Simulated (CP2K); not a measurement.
**C2H6AlClFN (SMILES C[N](C)[Al]([F])[Cl]): GFN1-xTB**

Aim: the energy difference between two shapes of C2H6AlClFN at GFN1-xTB, from 2 runs. 

Program for the calculation: CP2K 2026.2.

3 further runs of the same task are left out: 1 that didn't finish, 2 set aside as unsound or not needed.

## (1) Starting point

The species is C2H6AlClFN (12 atoms), meant as a singlet with charge 0. As SMILES, `C[N](C)[Al]([F])[Cl]`. The shape comes from a force field and isn't a relaxed structure. This is one conformer, not always the lowest.

Bond lengths: C1–N2 1.433 Å, N2–C3 1.453 Å, N2–Al4 1.952 Å, Al4–F5 1.766 Å, Al4–Cl6 2.224 Å, C1–H7 1.065 Å, C1–H8 1.146 Å, C1–H9 1.186 Å, C3–H10 1.072 Å, C3–H11 1.141 Å, C3–H12 1.111 Å. Some angles: C1–N2–C3 107.6°, C1–N2–Al4 114.5°, C3–N2–Al4 108.3°, N2–Al4–F5 120.3°, N2–Al4–Cl6 119.2°, F5–Al4–Cl6 120.1°, N2–C1–H7 113.6°, N2–C1–H8 109.4°, N2–C1–H9 107.8°, N2–C3–H10 113.4°.

## (2) The energy at GFN1-xTB

File molecule.xyz:

```xyz
12

C     -1.175500    -0.747700     0.238800
N      0.101100    -0.188300     0.571500
C      1.093600    -0.817900    -0.282400
Al     0.225000     1.745600     0.334700
F      0.502300     2.798000     1.725800
Cl    -0.226100     2.627200    -1.656600
H     -1.234800    -1.798500     0.398900
H     -1.440400    -0.474100    -0.842600
H     -1.990200    -0.227900     0.926700
H      0.952700    -0.610600    -1.324600
H      2.125700    -0.449700     0.035000
H      1.143300    -1.911200    -0.091200
```

File molecule.inp:

```
&GLOBAL
   PROJECT molecule
   RUN_TYPE ENERGY
   PRINT_LEVEL MEDIUM
&END GLOBAL

&FORCE_EVAL
   METHOD Quickstep
   &DFT
      ! Quickstep
      &QS
         METHOD XTB
         EPS_DEFAULT 1.0E-10
         &XTB
            GFN_TYPE 1
            CHECK_ATOMIC_CHARGES F
         &END XTB
      &END QS
      &POISSON
         PERIODIC NONE
         POISSON_SOLVER ANALYTIC
      &END POISSON
      &SCF
         SCF_GUESS ATOMIC
         EPS_SCF 1.0E-07
         MAX_SCF 150
         ADDED_MOS 4
         &DIAGONALIZATION
            ALGORITHM STANDARD
         &END DIAGONALIZATION
         &MIXING
            METHOD BROYDEN_MIXING
            ALPHA 0.4
            NBUFFER 8
         &END MIXING
      &END SCF
      &PRINT
         &MOMENTS
            PERIODIC F
            REFERENCE COM
            MAX_MOMENT 1
         &END MOMENTS
         &MO ON
            ENERGIES T
            OCCUPATION_NUMBERS T
            NDIGITS 6
            &EACH
               QS_SCF 0
            &END EACH
            ADD_LAST NUMERIC
         &END MO
         &HIRSHFELD OFF
         &END HIRSHFELD
      &END PRINT
   &END DFT
   &SUBSYS
      ! box in angstrom
      &CELL
         ABC 16.1 16.7 15.4
         PERIODIC NONE
      &END CELL
      &TOPOLOGY
         COORD_FILE_NAME molecule.xyz
         COORD_FILE_FORMAT XYZ
         &CENTER_COORDINATES
         &END CENTER_COORDINATES
      &END TOPOLOGY
   &END SUBSYS
&END FORCE_EVAL
```

Started as:

```
$ OMP_NUM_THREADS=1 cp2k.psmp -i molecule.inp > molecule.out 2>&1
```

Output:

```text
CP2K| version string:                                       CP2K version 2026.2
[...]
 GLOBAL| Method name                                                        CP2K
[...]
 GLOBAL| Run type                                                         ENERGY
[...]
                             - Atoms:                                         12
[...]
                             - Spherical basis functions:                     46
[...]
 Number of electrons:                                                         36
[...]
     1 NoMix/Diag. 0.40E+00    0.0     1.66365668       -21.2858837017 -2.13E+01
[...]
    50 Broy./Diag. 0.40E+00    0.0     0.00000002       -21.4534770046  8.71E-08
  *** SCF run converged in    50 steps ***
[...]
 TB_DIPOLE| Moment [Debye]         -0.33521607      -3.63775116      -1.64253693
 TB_DIPOLE| Derivative [a.u.]       0.00000000       0.00000000       0.00000000
[...]
 ENERGY| Total FORCE_EVAL ( QS ) energy [hartree]            -21.453477004588855
[...]
```

Run time: 1.2 s. Hardware: 1 thread of Intel Xeon Platinum 8259CL at 2.50GHz (Skylake/Cascade Lake), shared host; peak memory 0.19 GiB.

## (3) The distorted shape

File molecule.xyz:

```xyz
12

C     -1.155820    -0.750750     0.211038
N      0.030136    -0.241103     0.507326
C      1.075758    -0.845213    -0.267184
Al     0.244886     1.781397     0.381449
F      0.487952     2.812486     1.627914
Cl    -0.165649     2.613696    -1.593578
H     -1.205329    -1.778953     0.330108
H     -1.428151    -0.492911    -0.851741
H     -1.868592    -0.266461     0.923838
H      0.966331    -0.571782    -1.347862
H      2.009094    -0.398259     0.063048
H      1.095942    -1.828324    -0.137847
```

File mol.inp:

```
&FORCE_EVAL
   METHOD Quickstep
   &DFT
      CHARGE 0
      MULTIPLICITY 1
      &QS
         METHOD XTB
         EPS_DEFAULT 1.0E-10
         &XTB
            GFN_TYPE 1
            CHECK_ATOMIC_CHARGES F
         &END XTB
      &END QS
      &POISSON
         PERIODIC NONE
         POISSON_SOLVER ANALYTIC
      &END POISSON
      &SCF
         SCF_GUESS ATOMIC
         EPS_SCF 1.0E-07
         MAX_SCF 150
         ADDED_MOS 4
         &DIAGONALIZATION
            ALGORITHM STANDARD
         &END DIAGONALIZATION
         &MIXING
            METHOD BROYDEN_MIXING
            ALPHA 0.4
            NBUFFER 8
         &END MIXING
      &END SCF
      &PRINT
         &MOMENTS
            PERIODIC F
            REFERENCE COM
            MAX_MOMENT 1
         &END MOMENTS
         &MO ON
            ENERGIES T
            OCCUPATION_NUMBERS T
            NDIGITS 6
            &EACH
               QS_SCF 0
            &END EACH
            ADD_LAST NUMERIC
         &END MO
         &HIRSHFELD OFF
         &END HIRSHFELD
      &END PRINT
   &END DFT
   &SUBSYS
      &CELL
         ABC [angstrom] 15.9 16.6 15.2
         PERIODIC NONE
      &END CELL
      &TOPOLOGY
         COORD_FILE_NAME molecule.xyz
         COORD_FILE_FORMAT XYZ
         &CENTER_COORDINATES
         &END CENTER_COORDINATES
      &END TOPOLOGY
   &END SUBSYS
&END FORCE_EVAL

&GLOBAL
   PROJECT mol
   RUN_TYPE ENERGY
   PRINT_LEVEL MEDIUM
&END GLOBAL
```

Started as:

```
$ OMP_NUM_THREADS=1 cp2k.psmp -i mol.inp > mol.out 2>&1
```

Output:

```text
CP2K| version string:                                       CP2K version 2026.2
[...]
 GLOBAL| Method name                                                        CP2K
[...]
 GLOBAL| Run type                                                         ENERGY
[...]
                             - Atoms:                                         12
[...]
                             - Spherical basis functions:                     46
[...]
 Number of electrons:                                                         36
[...]
     1 NoMix/Diag. 0.40E+00    0.0     1.72172313       -21.2772535746 -2.13E+01
[...]
    89 Broy./Diag. 0.40E+00    0.0     0.00000005       -21.4368630149  1.35E-07
  *** SCF run converged in    89 steps ***
[...]
 TB_DIPOLE| Moment [Debye]         -0.16017859      -3.19639049      -1.13255335
 TB_DIPOLE| Derivative [a.u.]       0.00000000       0.00000000       0.00000000
[...]
 ENERGY| Total FORCE_EVAL ( QS ) energy [hartree]            -21.436863014886061
[...]
```

Wall time 1.3 s (1 thread of Intel Xeon Platinum 8259CL at 2.50GHz (Skylake/Cascade Lake), shared host); peak memory 0.2 GiB.

## (4) What came out

At GFN1-xTB:

```
                                                  quantity          value
                                 first shape: total energy   -21.45348 Eh
    first shape: dipole moment (from atomic charges alone)         4.01 D
                                  first shape: HOMO energy      -11.07 eV
                                  first shape: LUMO energy       -8.96 eV
                                first shape: HOMO–LUMO gap        2.11 eV
                            first shape: dispersion energy  -11.57 kJ/mol
                             distorted shape: total energy   -21.43686 Eh
distorted shape: dipole moment (from atomic charges alone)         3.39 D
                              distorted shape: HOMO energy      -10.61 eV
                              distorted shape: LUMO energy       -8.74 eV
                            distorted shape: HOMO–LUMO gap        1.86 eV
                        distorted shape: dispersion energy  -11.73 kJ/mol
                    energy change with the atoms displaced       0.452 eV
```

With the atoms displaced the energy rises by 0.45 eV (43.6 kJ/mol). The first shape isn't relaxed at this level, so the change isn't measured from a minimum. The dipole (first shape) comes from point charges on the atoms alone, without atomic dipoles, so it is partial. The dipole (distorted shape) comes from point charges on the atoms alone, without atomic dipoles, so it is partial.
